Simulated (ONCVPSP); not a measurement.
# Ac: variants of one ONCV potential

Aim: generate and test one potential in full, then change one design choice at a time and see what happens to hardness, ghosts and transferability.

Method: ONCVPSP 4.0.1, PBE, scalar-relativistic.

2 further runs of the same task are left out: 1 that didn't finish, 1 set aside as unsound or not needed.

## (1) Settings

Typed settings, in words:

| Property | Result |
| --- | --- |
| element | actinium (Ac, Z = 89) |
| type | optimised norm-conserving Vanderbilt (ONCV) |
| frozen core | [Xe] 4f14 5d10 |
| valence charge | 11 |
| reference configuration | 6s2 6p6 6d1 7s2 |
| partial waves | 6s+7s: rc 2.70 bohr, ncon 4, nbas 7, qcut 4 1/bohr, 2 projectors; 6p: rc 2.25 bohr, ncon 4, nbas 8, qcut 3.9 1/bohr, 2 projectors, debl 2.2 Ha; 6d: rc 3.30 bohr, ncon 4, nbas 8, qcut 3 1/bohr, 1 projector; f scattering state at 0.03 Ha: rc 3.60 bohr, ncon 4, nbas 7, qcut 3.4 1/bohr, 2 projectors, debl 1.2 Ha |
| local potential | polynomial inside 1.70 bohr (lpopt 5, dvloc0 1 Ha) |
| core correction | Teter function, fcfact 3.5, rcfact 1.1 |

An earlier all-electron run gives the scale for the radii.

All-electron outer shells of the reference configuration (PBE, scalar-relativistic, ld1.x):

```
shell  level (eV)  outermost node (bohr)  outermost maximum (bohr)
   5d      -80.13                   0.45                      0.86
   6s      -40.59                   0.84                      1.45
   6p      -20.12                   0.95                      1.75
   7s       -3.94                   1.90                      3.76
   6d       -2.25                   1.17                      2.65
   7p       -1.18                   2.40                      5.20
```

## (2) The first potential

The input, Ac.dat:

```
# ATOM AND REFERENCE CONFIGURATION
# atsym  z   nc   nv     iexc    psfile
  Ac 89.00   13    4        4      upf
#
#   n    l    f
    1    0    2.00
    2    0    2.00
    2    1    6.00
    3    0    2.00
    3    1    6.00
    3    2   10.00
    4    0    2.00
    4    1    6.00
    4    2   10.00
    4    3   14.00
    5    0    2.00
    5    1    6.00
    5    2   10.00
    6    0    2.00
    6    1    6.00
    6    2    1.00
    7    0    2.00
#
# PSEUDOPOTENTIAL AND OPTIMIZATION
# lmax
    3
#
#   l,   rc,      ep,       ncon, nbas, qcut
    0    2.70    0.00    4    7    4.00
    1    2.25    0.00    4    8    3.90
    2    3.30    0.00    4    8    3.00
    3    3.60    0.03    4    7    3.40
#
# LOCAL POTENTIAL
# lloc, lpopt,  rc(5),   dvloc0
    4    5    1.70    1.00
#
# VANDERBILT-KLEINMAN-BYLANDER PROJECTORs
# l, nproj, debl
    0    2    3.10
    1    2    2.20
    2    1    0.40
    3    2    1.20
#
# MODEL CORE CHARGE
# icmod, fcfact, rcfact
    3    3.50    1.10
#
# LOG DERIVATIVE ANALYSIS
# epsh1, epsh2, depsh
   -3.00    5.00    0.02
#
# OUTPUT GRID
# rlmax, drl
    6.00    0.01
#
# TEST CONFIGURATIONS
# ncnf
    4
# nvcnf
#   n    l    f
    4
    6    0    2.00
    6    1    6.00
    6    2    1.00
    7    0    1.00
#
    4
    6    0    2.00
    6    1    6.00
    6    2    1.00
    7    0    0.00
#
    4
    6    0    2.00
    6    1    6.00
    6    2    0.00
    7    0    0.00
#
    5
    6    0    2.00
    6    1    6.00
    6    2    0.00
    7    0    2.00
    7    1    1.00
#
```

Launch:

```bash
oncvpsp.x < Ac.dat > Ac.out
```

What the program wrote to Ac.out (without the consistency checks and plot data):

```text
ONCVPSP  (Optimized Norm-Conservinng Vanderbilt PSeudopotential)
scalar-relativistic version 4.0.1

#   n    l    f        energy (Ha)
    1    0    2.00    -3.9367596E+03
    2    0    2.00    -7.2674669E+02
    2    1    6.00    -6.0996297E+02
    3    0    2.00    -1.8122699E+02
    3    1    6.00    -1.4853843E+02
    3    2   10.00    -1.1881101E+02
    4    0    2.00    -4.5031285E+01
    4    1    6.00    -3.4345182E+01
    4    2   10.00    -2.3124342E+01
    4    3   14.00    -1.1052745E+01
    5    0    2.00    -9.6571554E+00
    5    1    6.00    -6.4360339E+00
    5    2   10.00    -2.9446859E+00
    6    0    2.00    -1.4915869E+00
    6    1    6.00    -7.3944880E-01
    6    2    1.00    -8.2770368E-02
    7    0    2.00    -1.4497874E-01

Reference configufation results
  iterations    26
  all-electron total energy (Ha)   -2.57038766D+04

Begin loop to  construct optimized pseudo wave functions
and semi-local pseudopoentials for all angular momenta

Calculating optimized projector #   1

 for l=   0

    Fraction of norm inside rc  0.969648
    Optimizing pswf for qcut=   4.00 a_B^-1,  ecut=   8.01 Ha
    Residual kinetic energy error=  3.93D-05 Ha

    Energy error per electron        Cutoff
         Ha          eV             Ha
         0.01000     0.27211        3.62
         0.00100     0.02721        6.03
         0.00010     0.00272        7.42
         0.00001     0.00027       15.53

Calculating optimized projector #   2

 for l=   0

    Fraction of norm inside rc  0.098845
    Optimizing pswf for qcut=   4.00 a_B^-1,  ecut=   8.01 Ha
    Residual kinetic energy error=  8.08D-05 Ha

    Energy error per electron        Cutoff
         Ha          eV             Ha
         0.01000     0.27211        1.94
         0.00100     0.02721        6.05
         0.00010     0.00272        7.84
         0.00001     0.00027       18.95

   Wellstate for l =  1  n =  8
     eigenvalue =   1.4606
     asymptotic potential =   1.9606
     half-point radius =  4.4273

Calculating optimized projector #   1

 for l=   1

    Fraction of norm inside rc  0.702425
    Optimizing pswf for qcut=   3.90 a_B^-1,  ecut=   7.60 Ha
    Residual kinetic energy error=  1.63D-03 Ha

    Energy error per electron        Cutoff
         Ha          eV             Ha
         0.01000     0.27211        3.14
         0.00100     0.02721       10.07
         0.00010     0.00272       37.02
         0.00001     0.00027       43.92

Calculating optimized projector #   2

 for l=   1

    Fraction of norm inside rc  0.110034
    Optimizing pswf for qcut=   3.90 a_B^-1,  ecut=   7.60 Ha
    Residual kinetic energy error=  4.63D-03 Ha

    Energy error per electron        Cutoff
         Ha          eV             Ha
         0.01000     0.27211        6.28
         0.00100     0.02721       13.95
         0.00010     0.00272       41.39
         0.00001     0.00027       50.93

Calculating optimized projector #   1

 for l=   2

    Fraction of norm inside rc  0.512412
    Optimizing pswf for qcut=   3.00 a_B^-1,  ecut=   4.50 Ha
    Residual kinetic energy error=  1.21D-04 Ha

    Energy error per electron        Cutoff
         Ha          eV             Ha
         0.01000     0.27211        2.59
         0.00100     0.02721        3.64
         0.00010     0.00272        4.77
         0.00001     0.00027       12.26

WARNING wellstate: localized bound state found for n= 5 l= 3
WARNING this state with energy  0.00110515
WARNING will be used for the first projector

   Wellstate for l =  3  n =  8
     eigenvalue =   1.2011
     asymptotic potential =   1.7011
     half-point radius =  7.5230

Calculating optimized projector #   1

 for l=   3

    Fraction of norm inside rc  0.866221
    Optimizing pswf for qcut=   3.40 a_B^-1,  ecut=   5.79 Ha
    Residual kinetic energy error=  1.15D-02 Ha

    Energy error per electron        Cutoff
         Ha          eV             Ha
         0.01000     0.27211        5.96
         0.00100     0.02721       14.31
         0.00010     0.00272       67.77

Calculating optimized projector #   2

 for l=   3

    Fraction of norm inside rc  0.248004
    Optimizing pswf for qcut=   3.40 a_B^-1,  ecut=   5.79 Ha
    Residual kinetic energy error=  1.29D-01 Ha

    Energy error per electron        Cutoff
         Ha          eV             Ha
         0.01000     0.27211       16.00
         0.00100     0.02721       20.16
         0.00010     0.00272       24.70
         0.00001     0.00027       34.21

Construct Vanderbilt / Kleinmman-Bylander projectors

B matrix Hermiticity error, ll=   0
   1   2    1.1116E-04

  Orthonormal projector coefficients  5.6755E+00  9.4283E-01

B matrix Hermiticity error, ll=   1
   1   2   -2.2489E-04

  Orthonormal projector coefficients  5.5271E+00  1.2216E+00

B matrix Hermiticity error, ll=   3
   1   2    8.2958E-05

  Orthonormal projector coefficients -3.1492E+00 -1.5197E+00

Model core correction analysis
  based on d2Exc/dn_idn_j

d2excae - all-electron derivatives

   -2.400553D-02   -1.917615D-02   -4.798651D-03   -1.555700D-03
   -1.917606D-02   -2.098696D-02   -9.596428D-03   -3.182762D-03
   -4.798462D-03   -9.596299D-03   -1.637827D-02   -1.598798D-02
   -1.555406D-03   -3.181890D-03   -1.598486D-02   -2.197228D-02

d2excps - pseudofunction derivatives with no core correction

   -3.878468D-02   -2.371870D-02   -5.693890D-03   -3.194891D-03
   -2.371974D-02   -2.323217D-02   -1.005284D-02   -3.679002D-03
   -5.693860D-03   -1.005269D-02   -1.640958D-02   -1.610156D-02
   -3.195652D-03   -3.678130D-03   -1.609845D-02   -2.215438D-02

rms 2nd derivative error    4.128360E-03

rmatch, rhocmatch    1.4151    2.3251

Teter function model core charge with specified parameters

d2excps - pseudofunction derivatives with core correction

   -2.830599D-02   -2.064544D-02   -5.414315D-03   -2.126988D-03
   -2.064551D-02   -2.221264D-02   -1.002243D-02   -3.368431D-03
   -5.414189D-03   -1.002234D-02   -1.643985D-02   -1.606670D-02
   -2.126765D-03   -3.367531D-03   -1.606359D-02   -2.204536D-02

rms 2nd derivative error    1.279131E-03

Pseudoatom total energy  -29.891498

Diagnostic tests using Vanderbilt-Kleinman-Bylander pseudopotentials
  1 or more projectors used as specified by nproj input data

   l    rcore       rmatch      e in        delta e   norm test  slope test

   0   2.7000004   2.7819783  -1.4915869   0.0000006   1.0001141   1.0001065
   0   2.7000004   2.7819783  -0.1449787   0.0000008   1.0000226   1.0000192

   1   2.2564432   2.3249537  -0.7394488  -0.0000031   1.0000698   1.0000798
   1   2.2564432   2.3249537   1.4605512   0.0000234   1.0003129   1.0003129

   2   3.3089879   3.4094559  -0.0827704   0.0000001   1.0000005   1.0000017

   3   3.6196359   3.7295359   0.0011051  -0.0000000   1.0001343   1.0001343
   3   3.6196359   3.7295359   1.2011051   0.0000008   1.0001057   1.0001057

 Testing for bound ghosts
   n   l    E NL Schr. Eq   E Basis Diag.   E Cutoff

   1   0       -1.491586       -1.491586     26.22
   2   0       -0.144978       -0.135500     26.22

   2   1       -0.739452       -0.739402     59.46

   3   2       -0.082770       -0.081647     23.53

 Testing for highly-localized positive-energy ghosts
       l    <radius>/rc     E Basis Diag.   E Cutoff

       0        0.391452        0.948571     26.22  WARNING - GHOST(+)

Test configuration 0

   n   l     f        eae           eps        diff
   1   0  2.0000-3936.75964276
   2   0  2.0000 -726.74668647
   2   1  6.0000 -609.96296862
   3   0  2.0000 -181.22699204
   3   1  6.0000 -148.53842503
   3   2 10.0000 -118.81100840
   4   0  2.0000  -45.03128508
   4   1  6.0000  -34.34518221
   4   2 10.0000  -23.12434158
   4   3 14.0000  -11.05274549
   5   0  2.0000   -9.65715540
   5   1  6.0000   -6.43603385
   5   2 10.0000   -2.94468589
   6   0  2.0000   -1.49158693   -1.49158637    5.53D-07
   6   1  6.0000   -0.73944880   -0.73945188   -3.08D-06
   6   2  1.0000   -0.08277037   -0.08277031    5.96D-08
   7   0  2.0000   -0.14497874   -0.14497797    7.69D-07

    Total energies and differences
      AE_ref= -2.57038766D+04  AE_tst= -2.57038766D+04  dif=  0.00D+00
      PS_ref= -2.98914978D+01  PS_tst= -2.98914978D+01  dif=  7.11D-15
      PSP excitation error= -7.11D-15

Test configuration 1

   n   l     f        eae           eps        diff
   1   0  2.0000-3936.97444227
   2   0  2.0000 -726.96091656
   2   1  6.0000 -610.17719622
   3   0  2.0000 -181.44124361
   3   1  6.0000 -148.75267554
   3   2 10.0000 -119.02522792
   4   0  2.0000  -45.24551349
   4   1  6.0000  -34.55939204
   4   2 10.0000  -23.33852785
   4   3 14.0000  -11.26693063
   5   0  2.0000   -9.87109469
   5   1  6.0000   -6.64983989
   5   2 10.0000   -3.15813610
   6   0  2.0000   -1.70407783   -1.70508881   -1.01D-03
   6   1  6.0000   -0.95085297   -0.95088991   -3.69D-05
   6   2  1.0000   -0.27369279   -0.27349712    1.96D-04
   7   0  1.0000   -0.31870128   -0.31878751   -8.62D-05

    Total energies and differences
      AE_ref= -2.57038766D+04  AE_tst= -2.57036466D+04  dif=  2.30D-01
      PS_ref= -2.98914978D+01  PS_tst= -2.96613605D+01  dif=  2.30D-01
      PSP excitation error= -1.03D-04

Test configuration 2

   n   l     f        eae           eps        diff
   1   0  2.0000-3937.22573634
   2   0  2.0000 -727.21147405
   2   1  6.0000 -610.42774363
   3   0  2.0000 -181.69177052
   3   1  6.0000 -149.00319744
   3   2 10.0000 -119.27572272
   4   0  2.0000  -45.49592035
   4   1  6.0000  -34.80975974
   4   2 10.0000  -23.58885545
   4   3 14.0000  -11.51725124
   5   0  2.0000  -10.12084807
   5   1  6.0000   -6.89931924
   5   2 10.0000   -3.40697541
   6   0  2.0000   -1.95050922   -1.95305723   -2.55D-03
   6   1  6.0000   -1.19388860   -1.19399584   -1.07D-04
   6   2  1.0000   -0.49092224   -0.49040646    5.16D-04

    Total energies and differences
      AE_ref= -2.57038766D+04  AE_tst= -2.57032332D+04  dif=  6.43D-01
      PS_ref= -2.98914978D+01  PS_tst= -2.92476630D+01  dif=  6.44D-01
      PSP excitation error= -3.77D-04

Test configuration 3

psatom: WARNING lschvkbb convergence error n,l,iter=   3   2   4
ea(ii),et,emin,emax -8.947426E-02 -9.842168E-02 -9.842168E-02 -9.842168E-02
run_config: WARNING for fully non-local PS atom, stg. 1
 WARNING no output for configuration 4

Test configuration 4

   n   l     f        eae           eps        diff
   1   0  2.0000-3936.84661334
   2   0  2.0000 -726.83552248
   2   1  6.0000 -610.05174242
   3   0  2.0000 -181.31562566
   3   1  6.0000 -148.62704041
   3   2 10.0000 -118.89978145
   4   0  2.0000  -45.11961715
   4   1  6.0000  -34.43349487
   4   2 10.0000  -23.21267893
   4   3 14.0000  -11.14106477
   5   0  2.0000   -9.74503170
   5   1  6.0000   -6.52376186
   5   2 10.0000   -3.03248946
   6   0  2.0000   -1.57787273   -1.57589072    1.98D-03
   6   1  6.0000   -0.81960638   -0.81934593    2.60D-04
   7   0  2.0000   -0.18612264   -0.18597808    1.45D-04
   7   1  1.0000   -0.07122587   -0.07126291   -3.70D-05

    Total energies and differences
      AE_ref= -2.57038766D+04  AE_tst= -2.57038244D+04  dif=  5.22D-02
      PS_ref= -2.98914978D+01  PS_tst= -2.98392807D+01  dif=  5.22D-02
      PSP excitation error=  3.11D-05
```

It took 6.4 s on 1 thread of Intel Xeon Platinum 8488C, shared host.

The projector energies used in the f channel were 0.001, 1.201 Ha; the program set a typed value aside.

Partial waves on a coarse radial grid (AE all-electron, PS pseudo):

```tsv
r (bohr)	6p AE	6p PS	6d AE	6d PS
0.180	0.0138	0.0180	0.0387	0.0009
0.360	0.1626	0.0682	0.1084	0.0074
0.540	-0.3523	0.1461	-0.1363	0.0242
0.720	-0.4048	0.2503	-0.2517	0.0546
0.900	-0.1056	0.3752	-0.2055	0.0995
1.080	0.2621	0.5046	-0.0760	0.1572
1.260	0.5558	0.6219	0.0749	0.2239
1.440	0.7408	0.7198	0.2152	0.2950
1.620	0.8279	0.7916	0.3318	0.3654
1.800	0.8417	0.8227	0.4217	0.4305
1.980	0.8067	0.8029	0.4865	0.4858
2.160	0.7430	0.7429	0.5297	0.5278
2.340	0.6656	0.6655	0.5555	0.5551
2.520	0.5842	0.5841	0.5677	0.5684
2.700	0.5050	0.5050	0.5697	0.5704
2.880	0.4317	0.4317	0.5642	0.5645
3.060	0.3658	0.3658	0.5533	0.5534
3.240	0.3079	0.3079	0.5387	0.5387
3.420	0.2578	0.2578	0.5215	0.5215
3.600	0.2149	0.2149	0.5025	0.5025
3.780	0.1785	0.1785	0.4824	0.4824
3.960	0.1478	0.1478	0.4615	0.4615
4.140	0.1221	0.1221	0.4402	0.4402
4.320	0.1006	0.1006	0.4187	0.4187
4.500	0.0827	0.0827	0.3974	0.3974
4.680	0.0679	0.0679	0.3762	0.3762
```

Densities times 4π (e/bohr³); a dash where the program caps the true core:

```tsv
r (bohr)	pseudo valence	true core	model core
0.180	1.412	–	7.801
0.540	1.786	–	5.538
0.900	2.267	–	2.723
1.260	2.391	5.371	0.8733
1.620	1.999	0.7584	0.1591
1.980	1.28	0.1048	0.01094
2.340	0.6469	0.01457	5.282e-07
2.700	0.3232	0.002049	0.0001381
3.060	0.1778	0.0002923	1.4e-06
3.420	0.1097	4.238e-05	7.748e-06
3.780	0.07345	6.228e-06	5.508e-07
4.140	0.05115	9.547e-07	7.453e-07
4.500	0.03601	1e-07	1.608e-07
```

## (3) Transferability, from the output's test configurations

1 test gave no usable energy difference (6s2 6p6 6d0 7s0).

Energies count from the reference configuration 6s2 6p6 6d1 7s2; the error is all-electron less pseudo.

```csv
valence configuration,charge,ΔE all-electron (eV),error AE − PS (meV)
6s2 6p6 6d1 7s1,+1,6.260,-2.8
6s2 6p6 6d1 7s0,+2,17.509,-10
6s2 6p6 6d0 7s2 7p1,0,1.422,+0.8
```

## (4) Logarithmic derivatives

Taken from the files of the generation run. The phase is arctan(r·R′/R) of the radial function R, unwrapped, with energies in Ha. A pole is an energy at which the radial function vanishes at the test radius. The pseudo phase is shifted by a multiple of π to meet the all-electron one at the reference energy. Levels narrower than the energy grid can be missing from the poles. The last column is the largest difference on the grid between −0.5 and +0.5 Ha.

| channel | radius (bohr) | reference (Ha) | poles AE | poles PS | window around the reference with phases within 0.05 rad (Ha) | largest difference near zero (rad) |
| --- | --- | --- | --- | --- | --- | --- |
| s | 2.73 | -0.14 | -1.37, 2.27 | -1.37, 0.92, 2.37 | below 0.8 | 0.008 |
| p | 2.28 | -0.74 | 0.17 | 0.17, 4.21 | below 2.5 | 0.000 |
| d | 3.35 | -0.08 | -2.94, 0.33, 2.76 | 0.32, 1.81, 3.91 | -2.9 to 0.7 | 0.006 |
| f | 3.66 | 0.00 | 0.06, 1.35, 3.55 | 0.06, 1.35, 3.43 | below 2.0 | 0.008 |

Phases (rad) along the scan:

```tsv
E (Ha)	s AE	s PS	p AE	p PS
-2.98	1.352	1.352	1.279	1.278
-2.54	1.310	1.310	1.219	1.218
-2.10	1.212	1.212	1.109	1.107
-1.66	0.028	0.027	0.835	0.833
-1.22	-1.680	-1.680	-0.142	-0.144
-0.78	-1.853	-1.853	-1.142	-1.142
-0.34	-2.084	-2.084	-1.429	-1.429
0.10	-2.862	-2.864	-1.556	-1.556
0.54	-4.113	-4.128	-1.640	-1.640
0.98	-4.463	-7.412	-1.719	-1.719
1.42	-4.592	-7.718	-1.819	-1.819
1.86	-4.664	-7.795	-2.002	-2.003
2.30	-4.715	-7.846	-2.520	-2.541
2.74	-4.761	-7.891	-3.748	-3.818
3.18	-4.814	-7.940	-4.287	-4.340
3.62	-4.893	-8.010	-4.466	-4.525
4.06	-5.071	-8.161	-4.553	-4.652
4.50	-5.977	-8.939	-4.606	-5.246
4.94	-7.388	-10.552	-4.644	-7.640
```

## (5) Plane-wave cutoff and ghosts

Read off the output, the cutoffs (Ha) at which the residual kinetic energy of the hardest occupied pseudo-wave falls to 1 and 0.1 mHa per electron: 10 Ha and 37 Ha.

The program's own ghost test: no bound ghost flagged; GHOST(+) flagged for s at 25.8 eV.

Cutoff (Ha) at which the first wave of each channel reaches a given error (Ha per electron):

```tsv
error	s	p	d	f
1.0e-02	3.6	3.1	2.6	6.0
3.2e-03	5.1	6.5	3.2	10.7
1.0e-03	6.0	10.1	3.6	14.3
3.2e-04	6.7	26.9	4.1	17.1
1.0e-04	7.4	37.0	4.8	67.8
```

(Part 1 of 2 ends here.)
